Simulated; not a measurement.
# BP: an axial (c/a) deformation path

The task, for BP: follow an axial (c/a) deformation at fixed volume.

Program: an electronic-structure code. Level of theory: DFT PBEsol, scalar-relativistic, plane waves, PAW. These are calculated values, not measurements.

## (1) The system as given

The structure is hexagonal, space group P6_3mc (No. 186). The conventional cell has a = 3.188 Å, b = 3.188 Å, c = 5.290 Å, α = 90.00°, β = 90.00°, γ = 120.00°. B (site symmetry 3m) is surrounded by 4 P at 1.96 to 1.98 Å. P (site symmetry 3m) is surrounded by 4 B at 1.96 to 1.98 Å.

Coordinates:

```xyz
4
Lattice="3.1883 0.0000 0.0000 -1.5942 2.7612 0.0000 0.0000 0.0000 5.2901" Properties=species:S:1:pos:R:3 pbc="T T T"
B     1.5942    0.9204    2.6472
B     0.0000    1.8408    0.0022
P     1.5942    0.9204    4.6267
P     0.0000    1.8408    1.9816
```

It goes back to an entry of the Materials Project, which need not be the stable form.

The cell is taken as given, not relaxed at this level.

## (2) Setting up an axial (c/a) deformation path

At fixed volume and fractional coordinates, lengths along (0.000, 0.000, 1.000) are scaled against those across it; ρ is that ratio over its starting value.

## (3) At ρ = 0.850

Input file input.yaml:

```yaml
crystal:
  lattice:
    - [3.3658002147, 0.0, 0.0]
    - [-1.6829001074, 2.91486849, 0.0]
    - [0.0, 0.0, 4.7468735085]
  atoms:
    - { symbol: B, position: [0.6666666667, 0.3333333333, 0.50040734] }
    - { symbol: B, position: [0.3333333333, 0.6666666667, 0.00040734] }
    - { symbol: P, position: [0.6666666667, 0.3333333333, 0.87459266] }
    - { symbol: P, position: [0.3333333333, 0.6666666667, 0.37459266] }
basis:
  ecutwfc: 350.0
kpoints:
  mp_grid: { grid: [12, 12, 6] }
hamiltonian:
  xc: pbesol
scf:
  occupations: { method: gaussian, width: 0.05 }
output:
  forces: true
  stress: true
  eigenvalues: true
```

Launch:

```
$ dft run input.yaml --threads 1 --pin off --max-ram 2560MiB --backend cpu --events-out ev --progress --plain --runs-dir out
```

Standard output, cut to the lines that bear on the results:

```text
Warning: basis.ecutwfc = 350 eV is below the records' recommended 420 eV, and the density's cutoff is lower with it unless basis.ecutrho_ratio is high enough to keep the records' density cutoff: compare with a run at a higher cutoff
Warning: RAYON_NUM_THREADS=1 ignored (pool sized by the plan → 1); use --threads N
[...]
Pseudopotentials: kind: paw
Pseudopotential: B, paw, valence charge 3, recommended cutoff 420 eV (normal), B.paw
Pseudopotential: P, paw, valence charge 5, recommended cutoff 420 eV (normal), P.paw
Functional definition: PBEsol
[...]
Crystal: 4 atoms, lattice volume = 46.571 Å³
Basis set: ecut = 350 eV, 699 PW (Γ), exchange–correlation on 48×48×60 points (8 copies of the dense FFT grid, shifted against one another)
Bands: 12, of which v1, the nominal top of the filled ones, is band 8 counted from 1 (7 counted from 0)
Symmetry: 12 space group operations
Space group: P63mc (ITA 186), of the structure as read, at distance tolerance 3.6e-5 Å
k-points: 76 of 864 (time reversal used)
[...]
SCF iter   1: F=—  HF=-1785.778031 eV  |F-HF|=—  |Δ(HF+E_count)|=         —  Δρ=3.66e-3  dr2=6.37e-3  ethr=1.77e-3  ⟨swp⟩=6.1  Hψ=6561  notcnv=0
[...]
SCF iter   6: F=-1785.778097 eV  HF=-1785.778097 eV  |F-HF|=5.95e-10  |Δ(HF+E_count)|=   9.51e-9  Δρ=2.59e-6  dr2=2.58e-9  ethr=6.25e-10  ⟨swp⟩=6.2  Hψ=4642  notcnv=0
[...]
SCF converged after 6 iterations
Free energy (F): -1785.778097 eV
[...]
E sigma→0 (E₀):  -1785.777940 eV
Entropy (-TS):   -0.000316 eV (-0.079 meV/atom)
Fermi energy:    9.640181 eV
[...]
--- Forces (eV/Å), atoms counted from 1 ---
  atom   1  B      0.00000000    -0.00000000    -2.46738161
  atom   2  B      0.00000000     0.00000000    -2.46738161
  atom   3  P     -0.00000000    -0.00000000     2.46736300
  atom   4  P     -0.00000000     0.00000000     2.46736300
[...]
--- Stress (GPa, compression-positive) ---
      -23.172136      -0.000000      -0.000000
       -0.000000     -23.172136      -0.000000
       -0.000000      -0.000000      65.274089
  P = ⅓ Tr σ = 6.3099 GPa (63.099 kbar)
--- Band table (eV; the first three rows and the last of 76) ---
  k-point 0: bands = ["-6.3500", "-1.5621", "0.1307", "6.2734", "6.2734", "8.9186", "9.8481", "9.8481", "10.2890", "11.0026", "11.0026", "14.7999"]
[...]
```

It took 3 s on 1 thread of Arm Neoverse V2, shared host; peak memory 0.31 GiB.

## (4) At ρ = 1.200

input.yaml, as its differences from that of step 3:

```diff
@@ -2,5 +2,5 @@
   lattice:
-    - [3.3658002147, 0.0, 0.0]
-    - [-1.6829001074, 2.91486849, 0.0]
-    - [0.0, 0.0, 4.7468735085]
+    - [3.000319885, 0.0, 0.0]
+    - [-1.5001599425, 2.5983532399, 0.0]
+    - [0.0, 0.0, 5.9737797446]
   atoms:
```

Launch:

```
$ dft run input.yaml --threads 1 --pin off --max-ram 2560MiB --backend cpu --events-out ev --progress --plain --runs-dir out
```

Standard output, cut to the lines that bear on the results:

```text
Warning: basis.ecutwfc = 350 eV is below the records' recommended 420 eV, and the density's cutoff is lower with it unless basis.ecutrho_ratio is high enough to keep the records' density cutoff: compare with a run at a higher cutoff
Warning: RAYON_NUM_THREADS=1 ignored (pool sized by the plan → 1); use --threads N
[...]
[... 4 set-up lines as earlier in the session ...]
[...]
Crystal: 4 atoms, lattice volume = 46.571 Å³
Basis set: ecut = 350 eV, 673 PW (Γ), exchange–correlation on 40×40×80 points (8 copies of the dense FFT grid, shifted against one another)
Bands: 12, of which v1, the nominal top of the filled ones, is band 8 counted from 1 (7 counted from 0)
[... 2 set-up lines as earlier in the session ...]
k-points: 76 of 864 (time reversal used)
[...]
SCF iter   1: F=—  HF=-1785.821055 eV  |F-HF|=—  |Δ(HF+E_count)|=         —  Δρ=4.76e-3  dr2=1.18e-2  ethr=1.77e-3  ⟨swp⟩=6.2  Hψ=6638  notcnv=0
[...]
SCF iter   6: F=-1785.818808 eV  HF=-1785.818808 eV  |F-HF|=2.98e-11  |Δ(HF+E_count)|=   6.92e-8  Δρ=1.63e-6  dr2=8.53e-10  ethr=3.36e-10  ⟨swp⟩=3.1  Hψ=4741  notcnv=0
[...]
SCF converged after 6 iterations
Free energy (F): -1785.818808 eV
[...]
E sigma→0 (E₀):  -1785.818737 eV
Entropy (-TS):   -0.000141 eV (-0.035 meV/atom)
Fermi energy:    9.588310 eV
[...]
--- Forces (eV/Å), atoms counted from 1 ---
  atom   1  B      0.00000000     0.00000000     0.37445257
  atom   2  B     -0.00000000    -0.00000000     0.37445257
  atom   3  P     -0.00000000     0.00000000    -0.37442513
  atom   4  P      0.00000000    -0.00000000    -0.37442513
[...]
--- Stress (GPa, compression-positive) ---
       27.625804      -0.000000       0.000000
       -0.000000      27.625804      -0.000000
        0.000000      -0.000000     -38.671405
  P = ⅓ Tr σ = 5.5267 GPa (55.267 kbar)
--- Band table (eV; the first three rows and the last of 76) ---
  k-point 0: bands = ["-6.4074", "-4.5283", "0.2403", "8.2303", "8.7580", "8.7580", "9.1921", "9.8018", "9.8018", "13.7402", "13.7402", "15.4363"]
[...]
```

Run time: 2.8 s. Hardware: 1 thread of Arm Neoverse V2, shared host; peak memory 0.31 GiB.

## (5) At ρ = 0.920

input.yaml, as its differences from that of step 4:

```diff
@@ -2,5 +2,5 @@
   lattice:
-    - [3.000319885, 0.0, 0.0]
-    - [-1.5001599425, 2.5983532399, 0.0]
-    - [0.0, 0.0, 5.9737797446]
+    - [3.2781742399, 0.0, 0.0]
+    - [-1.63908712, 2.8389821698, 0.0]
+    - [0.0, 0.0, 5.0040340958]
   atoms:
```

Launch:

```
$ dft run input.yaml --threads 1 --pin off --max-ram 2560MiB --backend cpu --events-out ev --progress --plain --runs-dir out
```

Standard output, cut to the lines that bear on the results:

```text
[...]
SCF converged after 6 iterations
Free energy (F): -1786.772281 eV
[...]
E sigma→0 (E₀):  -1786.772281 eV
Fermi energy:    9.870268 eV
[...]
--- Forces (eV/Å), atoms counted from 1 ---
  atom   1  B     -0.00000000    -0.00000000    -0.93901466
  atom   2  B      0.00000000     0.00000000    -0.93901466
  atom   3  P     -0.00000000    -0.00000000     0.93900582
  atom   4  P      0.00000000     0.00000000     0.93900582
[...]
--- Stress (GPa, compression-positive) ---
      -13.374472      -0.000000       0.000000
       -0.000000     -13.374472       0.000000
        0.000000       0.000000      28.536883
  P = ⅓ Tr σ = 0.5960 GPa (5.960 kbar)
--- Band table (eV; the first three rows and the last of 76) ---
  k-point 0: bands = ["-6.2819", "-2.2481", "0.1044", "6.8528", "6.8528", "9.1547", "9.6699", "9.6699", "11.4679", "11.6168", "11.6168", "14.1616"]
[...]
```

Run time: 3 s. Hardware: 1 thread of Arm Neoverse V2, shared host; peak memory 0.31 GiB.

## (6) At ρ = 1.100

input.yaml, as its differences from that of step 5:

```diff
@@ -2,5 +2,5 @@
   lattice:
-    - [3.2781742399, 0.0, 0.0]
-    - [-1.63908712, 2.8389821698, 0.0]
-    - [0.0, 0.0, 5.0040340958]
+    - [3.088614794, 0.0, 0.0]
+    - [-1.544307397, 2.6748188741, 0.0]
+    - [0.0, 0.0, 5.6371141862]
   atoms:
```

Launch:

```
$ dft run input.yaml --threads 1 --pin off --max-ram 2560MiB --backend cpu --events-out ev --progress --plain --runs-dir out
```

Standard output, cut to the lines that bear on the results:

```text
[...]
SCF converged after 6 iterations
Free energy (F): -1786.723504 eV
[...]
E sigma→0 (E₀):  -1786.723504 eV
Fermi energy:    10.003603 eV
[...]
--- Forces (eV/Å), atoms counted from 1 ---
  atom   1  B      0.00000000     0.00000000     0.42617274
  atom   2  B     -0.00000000    -0.00000000     0.42617274
  atom   3  P     -0.00000000     0.00000000    -0.42615873
  atom   4  P      0.00000000    -0.00000000    -0.42615873
[...]
--- Stress (GPa, compression-positive) ---
       13.602617       0.000000       0.000000
        0.000000      13.602617      -0.000000
        0.000000      -0.000000     -25.510737
  P = ⅓ Tr σ = 0.5648 GPa (5.648 kbar)
--- Band table (eV; the first three rows and the last of 76) ---
  k-point 0: bands = ["-6.3024", "-3.8220", "0.1996", "8.1297", "8.1297", "8.7868", "9.6253", "9.6253", "10.8302", "13.0339", "13.0339", "14.1791"]
[...]
```

It took 3 s on 1 thread of Arm Neoverse V2, shared host; peak memory 0.31 GiB.

## (7) At ρ = 0.960

input.yaml, as its differences from that of step 6:

```diff
@@ -2,5 +2,5 @@
   lattice:
-    - [3.088614794, 0.0, 0.0]
-    - [-1.544307397, 2.6748188741, 0.0]
-    - [0.0, 0.0, 5.6371141862]
+    - [3.2319966208, 0.0, 0.0]
+    - [-1.6159983104, 2.7989911785, 0.0]
+    - [0.0, 0.0, 5.1480473249]
   atoms:
```

Launch:

```
$ dft run input.yaml --threads 1 --pin off --max-ram 2560MiB --backend cpu --events-out ev --progress --plain --runs-dir out
```

Standard output, cut to the lines that bear on the results:

```text
Warning: basis.ecutwfc = 350 eV is below the records' recommended 420 eV, and the density's cutoff is lower with it unless basis.ecutrho_ratio is high enough to keep the records' density cutoff: compare with a run at a higher cutoff
Warning: RAYON_NUM_THREADS=1 ignored (pool sized by the plan → 1); use --threads N
[...]
[... 4 set-up lines as earlier in the session ...]
[...]
Crystal: 4 atoms, lattice volume = 46.571 Å³
Basis set: ecut = 350 eV, 687 PW (Γ), exchange–correlation on 40×40×64 points (8 copies of the dense FFT grid, shifted against one another)
Bands: 12, of which v1, the nominal top of the filled ones, is band 8 counted from 1 (7 counted from 0)
[... 2 set-up lines as earlier in the session ...]
k-points: 76 of 864 (time reversal used)
[...]
SCF iter   1: F=—  HF=-1787.026203 eV  |F-HF|=—  |Δ(HF+E_count)|=         —  Δρ=4.29e-3  dr2=9.69e-3  ethr=1.77e-3  ⟨swp⟩=6.1  Hψ=6598  notcnv=0
[...]
SCF iter   6: F=-1787.023978 eV  HF=-1787.023978 eV  |F-HF|=4.61e-9  |Δ(HF+E_count)|=   4.62e-8  Δρ=4.45e-6  dr2=8.14e-9  ethr=6.25e-10  ⟨swp⟩=5.5  Hψ=4535  notcnv=0
[...]
SCF converged after 6 iterations
Free energy (F): -1787.023978 eV
[...]
E sigma→0 (E₀):  -1787.023978 eV
Fermi energy:    9.986310 eV
[...]
--- Forces (eV/Å), atoms counted from 1 ---
  atom   1  B     -0.00000000     0.00000000    -0.38049882
  atom   2  B      0.00000000    -0.00000000    -0.38049882
  atom   3  P     -0.00000000     0.00000000     0.38049617
  atom   4  P     -0.00000000    -0.00000000     0.38049617
[...]
--- Stress (GPa, compression-positive) ---
       -7.417004      -0.000000       0.000000
        0.000000      -7.417004      -0.000000
        0.000000      -0.000000      12.044479
  P = ⅓ Tr σ = -0.9298 GPa (-9.298 kbar)
--- Band table (eV; the first three rows and the last of 76) ---
  k-point 0: bands = ["-6.2648", "-2.6341", "0.1198", "7.1576", "7.1576", "9.1814", "9.6094", "9.6094", "11.9502", "11.9502", "12.1111", "13.4938"]
[...]
```

Wall time 3 s (1 thread of Arm Neoverse V2, shared host); peak memory 0.31 GiB.

## (8) Point ρ = 1.050

input.yaml, as its differences from that of step 7:

```diff
@@ -2,5 +2,5 @@
   lattice:
-    - [3.2319966208, 0.0, 0.0]
-    - [-1.6159983104, 2.7989911785, 0.0]
-    - [0.0, 0.0, 5.1480473249]
+    - [3.1368821964, 0.0, 0.0]
+    - [-1.5684410982, 2.7166196707, 0.0]
+    - [0.0, 0.0, 5.4649715825]
   atoms:
```

Launch:

```
$ dft run input.yaml --threads 1 --pin off --max-ram 2560MiB --backend cpu --events-out ev --progress --plain --runs-dir out
```

Standard output, cut to the lines that bear on the results:

```text
Warning: basis.ecutwfc = 350 eV is below the records' recommended 420 eV, and the density's cutoff is lower with it unless basis.ecutrho_ratio is high enough to keep the records' density cutoff: compare with a run at a higher cutoff
Warning: RAYON_NUM_THREADS=1 ignored (pool sized by the plan → 1); use --threads N
[...]
[... 4 set-up lines as earlier in the session ...]
[...]
Crystal: 4 atoms, lattice volume = 46.571 Å³
Basis set: ecut = 350 eV, 713 PW (Γ), exchange–correlation on 40×40×72 points (8 copies of the dense FFT grid, shifted against one another)
Bands: 12, of which v1, the nominal top of the filled ones, is band 8 counted from 1 (7 counted from 0)
[... 2 set-up lines as earlier in the session ...]
k-points: 76 of 864 (time reversal used)
[...]
SCF iter   1: F=—  HF=-1786.999156 eV  |F-HF|=—  |Δ(HF+E_count)|=         —  Δρ=4.59e-3  dr2=1.09e-2  ethr=1.77e-3  ⟨swp⟩=6.1  Hψ=6598  notcnv=0
[...]
SCF iter   6: F=-1786.996694 eV  HF=-1786.996694 eV  |F-HF|=3.16e-9  |Δ(HF+E_count)|=   3.81e-8  Δρ=4.10e-6  dr2=6.27e-9  ethr=6.25e-10  ⟨swp⟩=5.6  Hψ=4509  notcnv=0
[...]
SCF converged after 6 iterations
Free energy (F): -1786.996694 eV
[...]
E sigma→0 (E₀):  -1786.996694 eV
Fermi energy:    9.997082 eV
[...]
--- Forces (eV/Å), atoms counted from 1 ---
  atom   1  B      0.00000000     0.00000000     0.29412327
  atom   2  B      0.00000000    -0.00000000     0.29412327
  atom   3  P     -0.00000000     0.00000000    -0.29410982
  atom   4  P     -0.00000000    -0.00000000    -0.29410982
[...]
--- Stress (GPa, compression-positive) ---
        6.128376       0.000000       0.000000
       -0.000000       6.128376       0.000000
        0.000000       0.000000     -15.036306
  P = ⅓ Tr σ = -0.9265 GPa (-9.265 kbar)
--- Band table (eV; the first three rows and the last of 76) ---
  k-point 0: bands = ["-6.2733", "-3.4275", "0.1720", "7.7966", "7.7966", "8.9964", "9.5832", "9.5832", "11.7560", "12.6606", "12.6606", "13.4743"]
[...]
```

Run time: 3.1 s. Hardware: 1 thread of Arm Neoverse V2, shared host; peak memory 0.31 GiB.

## (9) Point ρ = 0.800

input.yaml, as its differences from that of step 8:

```diff
@@ -2,5 +2,5 @@
   lattice:
-    - [3.1368821964, 0.0, 0.0]
-    - [-1.5684410982, 2.7166196707, 0.0]
-    - [0.0, 0.0, 5.4649715825]
+    - [3.4345089046, 0.0, 0.0]
+    - [-1.7172544523, 2.9743719609, 0.0]
+    - [0.0, 0.0, 4.5588471703]
   atoms:
```

Launch:

```
$ dft run input.yaml --threads 1 --pin off --max-ram 2560MiB --backend cpu --events-out ev --progress --plain --runs-dir out
```

Standard output, cut to the lines that bear on the results:

```text
[...]
SCF converged after 7 iterations
Free energy (F): -1784.512757 eV
[...]
E sigma→0 (E₀):  -1784.512520 eV
Entropy (-TS):   -0.000473 eV (-0.118 meV/atom)
Fermi energy:    9.424139 eV
[...]
--- Forces (eV/Å), atoms counted from 1 ---
  atom   1  B      0.00000000    -0.00000000    -4.16234272
  atom   2  B      0.00000000     0.00000000    -4.16234272
  atom   3  P     -0.00000000    -0.00000000     4.16225220
  atom   4  P     -0.00000000     0.00000000     4.16225220
[...]
--- Stress (GPa, compression-positive) ---
      -28.865190       0.000000      -0.000000
        0.000000     -28.865190      -0.000000
       -0.000000       0.000000      97.679901
  P = ⅓ Tr σ = 13.3165 GPa (133.165 kbar)
--- Band table (eV; the first three rows and the last of 76) ---
  k-point 0: bands = ["-6.4328", "-1.1353", "0.2702", "5.8155", "5.8155", "8.6008", "9.4038", "10.0198", "10.0198", "10.5562", "10.5562", "14.8884"]
[...]
```

Wall time 3 s (1 thread of Arm Neoverse V2, shared host); peak memory 0.31 GiB.

## (10) ρ = 1.300

input.yaml, as its differences from that of step 9:

```diff
@@ -2,5 +2,5 @@
   lattice:
-    - [3.4345089046, 0.0, 0.0]
-    - [-1.7172544523, 2.9743719609, 0.0]
-    - [0.0, 0.0, 4.5588471703]
+    - [2.9213271276, 0.0, 0.0]
+    - [-1.4606635638, 2.5299435052, 0.0]
+    - [0.0, 0.0, 6.3012098537]
   atoms:
```

Launch:

```
$ dft run input.yaml --threads 1 --pin off --max-ram 2560MiB --backend cpu --events-out ev --progress --plain --runs-dir out
```

Standard output, cut to the lines that bear on the results:

```text
Warning: basis.ecutwfc = 350 eV is below the records' recommended 420 eV, and the density's cutoff is lower with it unless basis.ecutrho_ratio is high enough to keep the records' density cutoff: compare with a run at a higher cutoff
Warning: RAYON_NUM_THREADS=1 ignored (pool sized by the plan → 1); use --threads N
[...]
[... 4 set-up lines as earlier in the session ...]
[...]
Crystal: 4 atoms, lattice volume = 46.571 Å³
Basis set: ecut = 350 eV, 709 PW (Γ), exchange–correlation on 36×36×80 points (8 copies of the dense FFT grid, shifted against one another)
Bands: 12, of which v1, the nominal top of the filled ones, is band 8 counted from 1 (7 counted from 0)
[... 2 set-up lines as earlier in the session ...]
k-points: 76 of 864 (time reversal used)
[...]
SCF iter   1: F=—  HF=-1784.683696 eV  |F-HF|=—  |Δ(HF+E_count)|=         —  Δρ=6.07e-3  dr2=2.03e-2  ethr=1.77e-3  ⟨swp⟩=6.2  Hψ=6754  notcnv=0
[...]
SCF iter   6: F=-1784.678210 eV  HF=-1784.678210 eV  |F-HF|=1.54e-9  |Δ(HF+E_count)|=   1.15e-7  Δρ=2.88e-6  dr2=4.15e-9  ethr=6.25e-10  ⟨swp⟩=6.1  Hψ=4752  notcnv=0
[...]
SCF converged after 6 iterations
Free energy (F): -1784.678210 eV
[...]
E sigma→0 (E₀):  -1784.677912 eV
Entropy (-TS):   -0.000595 eV (-0.149 meV/atom)
Fermi energy:    9.529272 eV
[...]
--- Forces (eV/Å), atoms counted from 1 ---
  atom   1  B      0.00000000     0.00000000     0.14941561
  atom   2  B     -0.00000000    -0.00000000     0.14941561
  atom   3  P      0.00000000     0.00000000    -0.14932742
  atom   4  P      0.00000000    -0.00000000    -0.14932742
[...]
--- Stress (GPa, compression-positive) ---
       38.835296      -0.000000       0.000000
        0.000000      38.835296       0.000000
        0.000000       0.000000     -42.033588
  P = ⅓ Tr σ = 11.8790 GPa (118.790 kbar)
--- Band table (eV; the first three rows and the last of 76) ---
  k-point 0: bands = ["-6.5747", "-5.1607", "0.2647", "7.4928", "7.9444", "9.3321", "9.3321", "10.0543", "10.0543", "14.3902", "14.3902", "15.6402"]
[...]
```

Wall time 2.8 s (1 thread of Arm Neoverse V2, shared host); peak memory 0.31 GiB.

## (11) The scan collected

All points in order; energies are free energies above the reference cell:

| ρ | ΔE (meV/atom) | pressure (GPa) | gap on the mesh (eV) | space group |
| --- | --- | --- | --- | --- |
| 0.800 | 646.6 | 13.3 | 0.00 | P6_3mc |
| 0.850 | 330.3 | 6.3 | 0.00 | P6_3mc |
| 0.920 | 81.7 | 0.6 | 0.40 | P6_3mc |
| 0.960 | 18.8 | -0.9 | 0.76 | P6_3mc |
| 1.000 | 0.0 | -1.4 | 0.87 | P6_3mc |
| 1.050 | 25.6 | -0.9 | 0.83 | P6_3mc |
| 1.100 | 93.9 | 0.6 | 0.76 | P6_3mc |
| 1.200 | 320.1 | 5.5 | 0.00 | P6_3mc |
| 1.300 | 605.2 | 11.9 | 0.00 | P6_3mc |

Where the gap reads zero, the mesh chosen for the insulator is on the coarse side.

## (12) Summary of results

| quantity | value |
| --- | --- |
| highest point | 646.6 meV/atom at ρ = 0.800 |

Cutoff, mesh or smearing here differ from converged choices, so read the numbers with care. No sampled point lies below the undisturbed cell. No sampled point inside the path is a dip, apart from those named. The gap on the mesh, 0.87 eV at the start, reads zero at ρ = 0.800. The settings are coarse, so take the values as rough.
